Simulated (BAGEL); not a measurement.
# C2H5SSi (SMILES C=[C]S[SiH3]) at UHF/STO-3G (density fitting with qzvpp-jkfit)

What is the energy change on altering one bond length of C2H5SSi at UHF/STO-3G (density fitting with qzvpp-jkfit)? 

The results are computed with BAGEL 1.2.2.

1 further run of the same task is left out (set aside as unsound or not needed).

## (1) Starting point

The species is C2H5SSi (9 atoms), meant as a doublet with charge 0. SMILES: `C=[C]S[SiH3]`. The shape is that of a GFN2-xTB optimisation.

Bond lengths: C1–C2 1.302 Å, C2–S3 1.688 Å, S3–Si4 2.173 Å, C1–H5 1.080 Å, C1–H6 1.088 Å, Si4–H7 1.458 Å, Si4–H8 1.456 Å, Si4–H9 1.453 Å. Some angles: C1–C2–S3 138.7°, C2–S3–Si4 97.1°, C2–C1–H5 120.7°, C2–C1–H6 124.2°, S3–Si4–H7 107.2°, S3–Si4–H8 107.1°, S3–Si4–H9 102.3°, H5–C1–H6 115.1°, H7–Si4–H8 111.6°, H7–Si4–H9 113.4°.

## (2) The energy at UHF/STO-3G (density fitting with qzvpp-jkfit)

The input, input.json:

```json
{ "bagel": [

{
  "title": "molecule",
  "basis": "sto-3g",
  "df_basis": "qzvpp-jkfit",
  "angstrom": true,
  "geometry": [
    { "atom": "C", "xyz": [       0.625930,       1.778120,      -1.116290 ] },
    { "atom": "C", "xyz": [       0.741970,       0.689630,      -0.412020 ] },
    { "atom": "S", "xyz": [       0.611240,       0.201150,       1.198230 ] },
    { "atom": "Si", "xyz": [      -0.612910,      -1.558630,       0.845020 ] },
    { "atom": "H", "xyz": [       0.872060,       1.783800,      -2.167490 ] },
    { "atom": "H", "xyz": [       0.270080,       2.727560,      -0.720520 ] },
    { "atom": "H", "xyz": [      -1.891550,      -1.095730,       0.320290 ] },
    { "atom": "H", "xyz": [       0.094860,      -2.386520,      -0.120840 ] },
    { "atom": "H", "xyz": [      -0.711690,      -2.139370,       2.173610 ] }
  ]
},

{
  "title": "uhf",
  "nopen": 1
},

{
  "title": "print",
  "file": "orbitals.molden",
  "orbitals": true
}

]}
```

The run is started by

```sh
BAGEL_NUM_THREADS=1 BAGEL input.json > input.out
```

The program printed:

```text
* using 1 threads per process

  ===============================================================
  ===============================================================

  *** Geometry ***

  { "atom" : "C", "xyz" : [      1.182836,      3.360160,     -2.109482 ] },
  { "atom" : "C", "xyz" : [      1.402120,      1.303212,     -0.778605 ] },
  { "atom" : "S", "xyz" : [      1.155076,      0.380118,      2.264327 ] },
  { "atom" : "Si", "xyz" : [     -1.158232,     -2.945384,      1.596856 ] },
  { "atom" : "H", "xyz" : [      1.647955,      3.370893,     -4.095962 ] },
  { "atom" : "H", "xyz" : [      0.510377,      5.154341,     -1.361585 ] },
  { "atom" : "H", "xyz" : [     -3.574511,     -2.070630,      0.605260 ] },
  { "atom" : "H", "xyz" : [      0.179259,     -4.509869,     -0.228355 ] },
  { "atom" : "H", "xyz" : [     -1.344899,     -4.042823,      4.107528 ] },

  Number of auxiliary basis functions:      496

  Since a DF basis is specified, we compute 2- and 3-index integrals:
    o Being stored without compression. Storage requirement is 0.004 GB

  Number of basis functions:       33
  Number of electrons      :       47

    * METHOD: MOLECULE                             0.16

  *** Open-shell HF ***

  === Nuclear Repulsion ===
   191.0194305872

      * DIIS with orbital gradients will be used.

  === UHF iteration (sto-3g) ===
      0       -756.35854131          0.01526852           0.04
      1       -756.40107423          0.00493640           0.04
      2       -756.40775883          0.00255985           0.04
      3       -756.41054749          0.00128958           0.04
      4       -756.41227491          0.00049366           0.04
      5       -756.41371204          0.00024380           0.04
      6       -756.41505408          0.00018781           0.04
      7       -756.41651292          0.00017087           0.04
      8       -756.41887031          0.00014999           0.04
      9       -756.41961469          0.00012398           0.04
     10       -756.42068474          0.00007822           0.04
     11       -756.42072764          0.00003853           0.04
     12       -756.42073371          0.00001248           0.04
     13       -756.42073943          0.00000722           0.04
     14       -756.42074149          0.00000218           0.04
     15       -756.42074164          0.00000065           0.04
     16       -756.42074165          0.00000018           0.04
     17       -756.42074165          0.00000010           0.04
     18       -756.42074165          0.00000004           0.04
     19       -756.42074165          0.00000002           0.04
     20       -756.42074165          0.00000001           0.04
    * SCF iteration converged.

    * S^2 (UHF) is 1.0611

    * Permanent dipole moment:
           (    0.417866,     0.582805,    -0.017808) a.u.

    * METHOD: UHF                                  0.90

    * METHOD: PRINT                                0.00

  ===============================================================
```

It took 1.3 s on 1 thread of Arm Neoverse V2, shared host.

## (3) The distorted shape, same level

The input, calc.json:

```json
{ "bagel": [

{
  "title": "molecule",
  "basis": "sto-3g",
  "df_basis": "qzvpp-jkfit",
  "angstrom": true,
  "geometry": [
    { "atom": "C", "xyz": [       0.502858,       1.775280,      -0.590659 ] },
    { "atom": "C", "xyz": [       0.618898,       0.686790,       0.113611 ] },
    { "atom": "S", "xyz": [       0.488168,       0.198310,       1.723861 ] },
    { "atom": "Si", "xyz": [      -0.735982,      -1.561470,       1.370651 ] },
    { "atom": "H", "xyz": [       0.872060,       1.783800,      -2.167490 ] },
    { "atom": "H", "xyz": [       0.147008,       2.724720,      -0.194889 ] },
    { "atom": "H", "xyz": [      -2.014622,      -1.098570,       0.845921 ] },
    { "atom": "H", "xyz": [      -0.028212,      -2.389360,       0.404791 ] },
    { "atom": "H", "xyz": [      -0.834762,      -2.142210,       2.699241 ] }
  ]
},

{
  "title": "uhf",
  "nopen": 1
},

{
  "title": "print",
  "file": "orbitals.molden",
  "orbitals": true
}

]}
```

The run is started by

```sh
BAGEL_NUM_THREADS=1 BAGEL calc.json > calc.out
```

The program printed:

```text
* using 1 threads per process

  ===============================================================
  ===============================================================

  *** Geometry ***

  { "atom" : "C", "xyz" : [      0.950264,      3.354793,     -1.116184 ] },
  { "atom" : "C", "xyz" : [      1.169548,      1.297845,      0.214694 ] },
  { "atom" : "S", "xyz" : [      0.922504,      0.374752,      3.257625 ] },
  { "atom" : "Si", "xyz" : [     -1.390804,     -2.950751,      2.590155 ] },
  { "atom" : "H", "xyz" : [      1.647955,      3.370893,     -4.095962 ] },
  { "atom" : "H", "xyz" : [      0.277805,      5.148975,     -0.368287 ] },
  { "atom" : "H", "xyz" : [     -3.807084,     -2.075996,      1.598559 ] },
  { "atom" : "H", "xyz" : [     -0.053313,     -4.515236,      0.764944 ] },
  { "atom" : "H", "xyz" : [     -1.577472,     -4.048190,      5.100826 ] },

  Number of auxiliary basis functions:      496

  Since a DF basis is specified, we compute 2- and 3-index integrals:
    o Being stored without compression. Storage requirement is 0.004 GB

  Number of basis functions:       33
  Number of electrons      :       47

    * METHOD: MOLECULE                             0.16

  *** Open-shell HF ***

  === Nuclear Repulsion ===
   189.2928579317

      * DIIS with orbital gradients will be used.

  === UHF iteration (sto-3g) ===
      0       -756.23503841          0.01606221           0.04
      1       -756.28209270          0.00539725           0.04
      2       -756.29037445          0.00285300           0.04
      3       -756.29384604          0.00155717           0.04
      4       -756.29696328          0.00063529           0.04
      5       -756.29988667          0.00043182           0.04
      6       -756.30284499          0.00038189           0.04
      7       -756.30675266          0.00035771           0.04
      8       -756.31398528          0.00026299           0.04
      9       -756.31531498          0.00022719           0.04
     10       -756.31676381          0.00008714           0.04
     11       -756.31683886          0.00004857           0.04
     12       -756.31688308          0.00001640           0.04
     13       -756.31688573          0.00000548           0.04
     14       -756.31688604          0.00000237           0.06
     15       -756.31688608          0.00000083           0.04
     16       -756.31688608          0.00000037           0.04
     17       -756.31688608          0.00000017           0.04
     18       -756.31688609          0.00000009           0.04
     19       -756.31688609          0.00000005           0.04
     20       -756.31688609          0.00000002           0.04
     21       -756.31688609          0.00000001           0.05
     22       -756.31688609          0.00000000           0.05
    * SCF iteration converged.

    * S^2 (UHF) is 1.3935

    * Permanent dipole moment:
           (    0.440203,     0.574180,    -0.088500) a.u.

    * METHOD: UHF                                  1.09

    * METHOD: PRINT                                0.00

  ===============================================================
```

Wall time 1.5 s (1 thread of Arm Neoverse V2, shared host).

## (4) Summary of results

At UHF/STO-3G (density fitting with qzvpp-jkfit):

| quantity | value |
| --- | --- |
| first shape: total energy | -756.42074 Eh |
| first shape: dipole moment | 1.82 D |
| first shape: ⟨S²⟩ | 1.061 |
| distorted shape: total energy | -756.31689 Eh |
| distorted shape: dipole moment | 1.85 D |
| distorted shape: ⟨S²⟩ | 1.393 |
| energy change with the C1–H5 bond stretched from 1.080 to 1.619 Å | 2.826 eV |

In words: With the C1–H5 bond stretched from 1.080 to 1.619 Å the energy rises by 2.83 eV (273 kJ/mol). The first shape isn't relaxed at this level, so the change isn't measured from a minimum. The minimal basis adds a large error of its own. ⟨S²⟩ (first shape) is 1.06 where a pure doublet has 0.75: the reference is spin-contaminated. ⟨S²⟩ (distorted shape) is 1.39 where a pure doublet has 0.75: the reference is spin-contaminated.
